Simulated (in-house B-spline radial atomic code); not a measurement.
**Ra⁹⁺: RPA and G0W0 on different mean-field starts**

Aim: see how far the highest quasi-particle level and the RPA correlation energy of Ra⁹⁺ depend on the orbitals that they are built on.

Method: RPA, second order, AC-SOSEX and G0W0 (contour deformation) on a scalar-relativistic mean field, all electrons; no spin-orbit coupling, Breit or QED terms, no two-electron picture change. Code: an in-house B-spline radial atomic code, version 1.

**1. The system**

```
element               : radium (Z = 88)
charge                : +9
electrons             : 79
configuration         : [Xe] 4f14 5d10 6s1
next ion, run as well : [Xe] 4f14 5d10
Hamiltonian           : scalar-relativistic (spin-free one-electron X2C), finite nucleus
starts                : Hartree-Fock, PBE, LDA (VWN5), r2SCAN0, B3LYP
```

Outer shells as boxes (Hund's rule):

Ra9+
```
[Xe] core
4f [↑↓][↑↓][↑↓][↑↓][↑↓][↑↓][↑↓]
5d [↑↓][↑↓][↑↓][↑↓][↑↓]
6s [↑ ]
```

**2. The run with the Hartree-Fock start**

Settings of the run:

```ini
Z = 88
electrons = 79.0
configuration = [Xe] 4f14 5d10 6s1
hamiltonian = x2c
method = hf
lmax = 9
rms_radius = 5.7211
spin_polarised = True
box_radius = 7.11
intervals = 65
```

On the command line:

```
python run_gw.py task.json out
```

One command runs all members of the session, one after another, from task.json.

Main fields of the result record, rounded:

```text
{
  "status": "converged",
  "energies [hartree]": {
    "mean_field": -24956.10102,
    "exx_total": -24956.10102,
    "exchange": -437.669694,
    "rpa": -6.9277079,
    "rpa_summed": -6.7239315,
    "direct_second_order": -7.6187549,
    "second_order_exchange": 1.9074322,
    "sosex": 1.8293124
  },
  "rpa_by_multipole [hartree]": [-1.36822, -2.26391, -1.15089, -0.79833, -0.477242, -0.315271, -0.184368, -0.099275, -0.0434352, -0.0166599, -0.00510694, -0.00110283, -0.000122839],
  "polarisability [bohr^3: independent particles, RPA]": [2.56732, 1.64538],
  "gap [hartree]": 1.307428,
  "levels [hartree]": [
    {"name": "6s up", "occ": 1, "e": -5.150591, "sx": -0.9895131, "vxc": -0.9895131, "sc": -0.08623176, "z": 0.9851169, "qp": -5.238289, "tail": -0.001466824},
    {"name": "5d down", "occ": 1, "e": -7.028918, "sx": -2.058109, "vxc": -2.058109, "sc": -0.01775356, "z": 0.978927, "qp": -7.05084, "tail": -0.004168303},
    {"name": "5d up", "occ": 1, "e": -7.050763, "sx": -2.070529, "vxc": -2.070529, "sc": -0.01423927, "z": 0.9764876, "qp": -7.06914, "tail": -0.00413786},
    {"name": "6s down", "occ": 0, "e": -4.560656, "sx": -0.3767584, "vxc": -0.3767584, "sc": -0.1038064, "z": 0.9832961, "qp": -4.665873, "tail": -0.001410884}
  ],
  "ion_energies [hartree]": {
    "mean_field": -24950.96011,
    "exx_total": -24950.96012,
    "exchange": -437.1828422,
    "rpa": -6.8400717,
    "rpa_summed": -6.6372406,
    "direct_second_order": -7.4950025,
    "second_order_exchange": 1.8815862,
    "sosex": 1.8081122
  }
}
```

Wall time 9.4 s (1 thread, shared host).

In the record, exx_total is the Hartree-Fock functional on the start's orbitals, rpa_summed the RPA energy up to lmax and rpa the same with the tail beyond it, gap the smallest same-spin excitation energy of the start. For a level, e is the start's value, sx and sc the exchange and correlation self-energies, vxc the start's own term, z the quasi-particle weight, and qp = e + sx − vxc + sc + tail. Deeper levels of weight under 0.85 meet poles of the self-energy and are not shown.

Highest level 6s↑: -140.15 eV in the start, -142.54 eV after G0W0, weight 0.99.

The largest part of the RPA energy comes from multipole 1 (34 % of the sum).

**3. The run with the PBE start**

Changes to the settings of step 2:

```diff
@@ -4,3 +4,3 @@
 hamiltonian = x2c
-method = hf
+method = pbe,pbe
 lmax = 9
```

Results of the run:

```text
{
  "status": "converged",
  "energies [hartree]": {
    "mean_field": -24962.78831,
    "exx_total": -24956.03891,
    "exchange": -437.5011331,
    "rpa": -7.3139241,
    "rpa_summed": -7.1065301,
    "direct_second_order": -8.1669008,
    "second_order_exchange": 2.0233963,
    "sosex": 1.9259343
  },
  "rpa_by_multipole [hartree]": [-1.45934, -2.4061, -1.21459, -0.839801, -0.498497, -0.328225, -0.190309, -0.101891, -0.044377, -0.0169757, -0.0051886, -0.00111788, -0.000123733],
  "polarisability [bohr^3: independent particles, RPA]": [3.49478, 2.00276],
  "gap [hartree]": 0.8869978,
  "levels [hartree]": [
    {"name": "6s up", "occ": 1, "e": -4.998834, "sx": -1.011599, "vxc": -0.8562347, "sc": -0.09781111, "z": 0.9783678, "qp": -5.253557, "tail": -0.00154722},
    {"name": "5d down", "occ": 1, "e": -6.600671, "sx": -2.058448, "vxc": -1.632932, "sc": -0.008046065, "z": 0.9691426, "qp": -7.038469, "tail": -0.004236973},
    {"name": "6s down", "occ": 0, "e": -4.949609, "sx": -0.4140943, "vxc": -0.8080575, "sc": -0.1269007, "z": 0.9729128, "qp": -4.6841, "tail": -0.001552945}
  ],
  "ion_energies [hartree]": {
    "mean_field": -24957.52784,
    "exx_total": -24950.89783,
    "exchange": -437.0030029,
    "rpa": -7.2105989,
    "rpa_summed": -7.0042294,
    "direct_second_order": -8.0089384,
    "second_order_exchange": 1.9884004,
    "sosex": 1.8989229
  }
}
```

It took 9.5 s on 1 thread, shared host.

The 6s↑ level moves from -136.03 to -142.96 eV (weight 0.98).

**4. The run with the LDA (VWN5) start**

Changes to the settings of step 3:

```diff
@@ -4,3 +4,3 @@
 hamiltonian = x2c
-method = pbe,pbe
+method = lda,vwn
 lmax = 9
```

Results of the run:

```text
{
  "status": "converged",
  "energies [hartree]": {
    "mean_field": -24948.12545,
    "exx_total": -24956.01755,
    "exchange": -437.3244025,
    "rpa": -7.3197433,
    "rpa_summed": -7.1124427,
    "direct_second_order": -8.1761135,
    "second_order_exchange": 2.0245665,
    "sosex": 1.9267429
  },
  "rpa_by_multipole [hartree]": [-1.4637, -2.40746, -1.21499, -0.839888, -0.498468, -0.328109, -0.190235, -0.10184, -0.0443592, -0.0169685, -0.0051856, -0.00111697, -0.000123626],
  "polarisability [bohr^3: independent particles, RPA]": [3.4855, 1.9926],
  "gap [hartree]": 0.8918782,
  "levels [hartree]": [
    {"name": "6s up", "occ": 1, "e": -5.021623, "sx": -1.015072, "vxc": -0.8802971, "sc": -0.09853178, "z": 0.9781957, "qp": -5.256486, "tail": -0.001556085},
    {"name": "5d down", "occ": 1, "e": -6.608852, "sx": -2.057279, "vxc": -1.637327, "sc": -0.008537284, "z": 0.9692787, "qp": -7.041571, "tail": -0.00422973},
    {"name": "6s down", "occ": 0, "e": -4.972354, "sx": -0.4182029, "vxc": -0.8343565, "sc": -0.1279587, "z": 0.972577, "qp": -4.685726, "tail": -0.001566791}
  ],
  "ion_energies [hartree]": {
    "mean_field": -24942.84288,
    "exx_total": -24950.87653,
    "exchange": -436.8245708,
    "rpa": -7.2161929,
    "rpa_summed": -7.0099227,
    "direct_second_order": -8.0176782,
    "second_order_exchange": 1.9894173,
    "sosex": 1.8996356
  }
}
```

Run time: 9.4 s. Hardware: 1 thread, shared host.

G0W0 moves 6s↑ down by 6.39 eV, to -143.04 eV.

**5. The run with the r2SCAN0 start**

Changes to the settings of step 4:

```diff
@@ -4,3 +4,3 @@
 hamiltonian = x2c
-method = lda,vwn
+method = r2scan0
 lmax = 9
```

Results of the run:

```text
{
  "status": "converged",
  "energies [hartree]": {
    "mean_field": -24962.18841,
    "exx_total": -24956.08063,
    "exchange": -437.5971223,
    "rpa": -7.1618449,
    "rpa_summed": -6.9568933,
    "direct_second_order": -7.9523104,
    "second_order_exchange": 1.9760766,
    "sosex": 1.8863495
  },
  "rpa_by_multipole [hartree]": [-1.42423, -2.35376, -1.18946, -0.822932, -0.489343, -0.322387, -0.187367, -0.100469, -0.0438123, -0.0167687, -0.00512971, -0.00110573, -0.000122747],
  "polarisability [bohr^3: independent particles, RPA]": [3.10162, 1.84976],
  "gap [hartree]": 1.022704,
  "levels [hartree]": [
    {"name": "6s up", "occ": 1, "e": -5.046814, "sx": -1.012533, "vxc": -0.9072815, "sc": -0.09406649, "z": 0.9810434, "qp": -5.247643, "tail": -0.001509877},
    {"name": "5d down", "occ": 1, "e": -6.748561, "sx": -2.063477, "vxc": -1.786758, "sc": -0.01217107, "z": 0.9735207, "qp": -7.041626, "tail": -0.004174538},
    {"name": "5d up", "occ": 1, "e": -6.770003, "sx": -2.074879, "vxc": -1.797529, "sc": -0.01340879, "z": 0.8736591, "qp": -7.064487, "tail": -0.003725187},
    {"name": "6s down", "occ": 0, "e": -4.820838, "sx": -0.4107227, "vxc": -0.6780347, "sc": -0.1190191, "z": 0.9774176, "qp": -4.674054, "tail": -0.001509787}
  ],
  "ion_energies [hartree]": {
    "mean_field": -24956.96873,
    "exx_total": -24950.94066,
    "exchange": -437.1110117,
    "rpa": -7.0640632,
    "rpa_summed": -6.8600581,
    "direct_second_order": -7.8068468,
    "second_order_exchange": 1.9446441,
    "sosex": 1.8615668
  }
}
```

It took 7.8 s on 1 thread, shared host.

G0W0 moves 6s↑ down by 5.46 eV, to -142.80 eV.

**6. The run with the B3LYP start**

Changes to the settings of step 5:

```diff
@@ -4,3 +4,3 @@
 hamiltonian = x2c
-method = r2scan0
+method = b3lyp
 lmax = 9
```

Results of the run:

```text
{
  "status": "converged",
  "energies [hartree]": {
    "mean_field": -24962.86774,
    "exx_total": -24956.05773,
    "exchange": -437.5250205,
    "rpa": -7.2323249,
    "rpa_summed": -7.0257183,
    "direct_second_order": -8.0481129,
    "second_order_exchange": 1.9979893,
    "sosex": 1.9050938
  },
  "rpa_by_multipole [hartree]": [-1.44127, -2.37542, -1.20101, -0.830851, -0.493941, -0.325398, -0.189023, -0.101323, -0.0441739, -0.0169067, -0.00517066, -0.0011144, -0.000123525],
  "polarisability [bohr^3: independent particles, RPA]": [3.26426, 1.92085],
  "gap [hartree]": 0.9712903,
  "levels [hartree]": [
    {"name": "6s up", "occ": 1, "e": -5.048425, "sx": -1.00626, "vxc": -0.8997472, "sc": -0.09557511, "z": 0.9799248, "qp": -5.252044, "tail": -0.001530649},
    {"name": "5d down", "occ": 1, "e": -6.695206, "sx": -2.056736, "vxc": -1.72342, "sc": -0.01076802, "z": 0.9716938, "qp": -7.04351, "tail": -0.004219852},
    {"name": "5d up", "occ": 1, "e": -6.71252, "sx": -2.074088, "vxc": -1.734363, "sc": -0.003031438, "z": 0.8530844, "qp": -7.058969, "tail": -0.003693378},
    {"name": "6s down", "occ": 0, "e": -4.896911, "sx": -0.4048353, "vxc": -0.741496, "sc": -0.1217786, "z": 0.975379, "qp": -4.683548, "tail": -0.001519176}
  ],
  "ion_energies [hartree]": {
    "mean_field": -24957.60873,
    "exx_total": -24950.91638,
    "exchange": -437.0267629,
    "rpa": -7.1326566,
    "rpa_summed": -6.9270661,
    "direct_second_order": -7.8986292,
    "second_order_exchange": 1.9653152,
    "sosex": 1.8794939
  }
}
```

Run time: 9.5 s. Hardware: 1 thread, shared host.

G0W0 moves 6s↑ down by 5.54 eV, to -142.92 eV.

**7. Comparison**

```csv
start,level,mean field (eV),G0W0 (eV),weight,RPA (hartree),RPA+SOSEX (hartree),"α, direct RPA (bohr³)",time,miss (eV)
Hartree-Fock,6s↑,-140.15,-142.54,0.985,-6.92771,-5.09840,1.645,9.4 s,+2.54
PBE,6s↑,-136.03,-142.96,0.978,-7.31392,-5.38799,2.003,9.5 s,+2.96
LDA (VWN5),6s↑,-136.65,-143.04,0.978,-7.31974,-5.39300,1.993,9.4 s,+3.04
r2SCAN0,6s↑,-137.33,-142.80,0.981,-7.16184,-5.27550,1.850,7.8 s,+2.80
B3LYP,6s↑,-137.37,-142.92,0.980,-7.23232,-5.32723,1.921,9.5 s,+2.92
```

The miss is the G0W0 removal energy (the level with its sign changed) less the tabulated theoretical ionisation energy, 140.00 ± 2 eV. Times are single runs on a shared host.

Removal energy from total energies of the two species (eV):

```
       start  mean field  HF functional    RPA  RPA+SOSEX  second order
Hartree-Fock       139.9          139.9  142.3      141.7         142.6
         PBE       143.1          139.9  142.7      142.0         143.2
  LDA (VWN5)       143.7          139.9  142.7      142.0         143.2
     r2SCAN0       142.0          139.9  142.5      141.9         143.0
       B3LYP       143.1          139.9  142.6      141.9         143.1
```

**8. What came out**

| quantity | value |
| --- | --- |
| highest level, mean field (range over the runs) | -140.15 to -136.03 eV |
| highest level, G0W0 (range over the runs) | -143.04 to -142.54 eV |
| RPA correlation energy | -7.320 to -6.928 hartree |
| RPA+SOSEX | -5.3930 to -5.0984 hartree |
| tabulated theoretical ionisation energy (6s shell) | 140.00 ± 2 eV (NIST Atomic Spectra Database, ionization energies) |
| G0W0 removal energy less that value | +2.54 to +3.04 eV |

In words: The starts spread the highest level over 4.13 eV; after G0W0 0.50 eV remain, 12 % of that. Semilocal starts leave the level too high; G0W0 lowers it by 6.4 to 6.9 eV. The RPA energy is largest in size on LDA (VWN5) and smallest on Hartree-Fock, 5.4 % apart; over the runs it loosely follows the gap of the start, as smaller excitation energies give more correlation. All runs miss the tabulated theoretical ionisation energy, 140.00 ± 2 eV, by about +2.92 eV (+2.1 %), far more than they differ among themselves. The tabulated value's own uncertainty covers most of the miss, so the miss is not established. Read as a removal energy, the bare PBE level is off by -3.97 eV (-2.8 %) and the nearest bare level, Hartree-Fock's, by +0.155 eV. As differences of total energies the mean miss over the starts is 2.4 eV for mean field, 2.6 eV for RPA, 1.9 eV for RPA+SOSEX. The reference's uncertainty exceeds the spread between them.
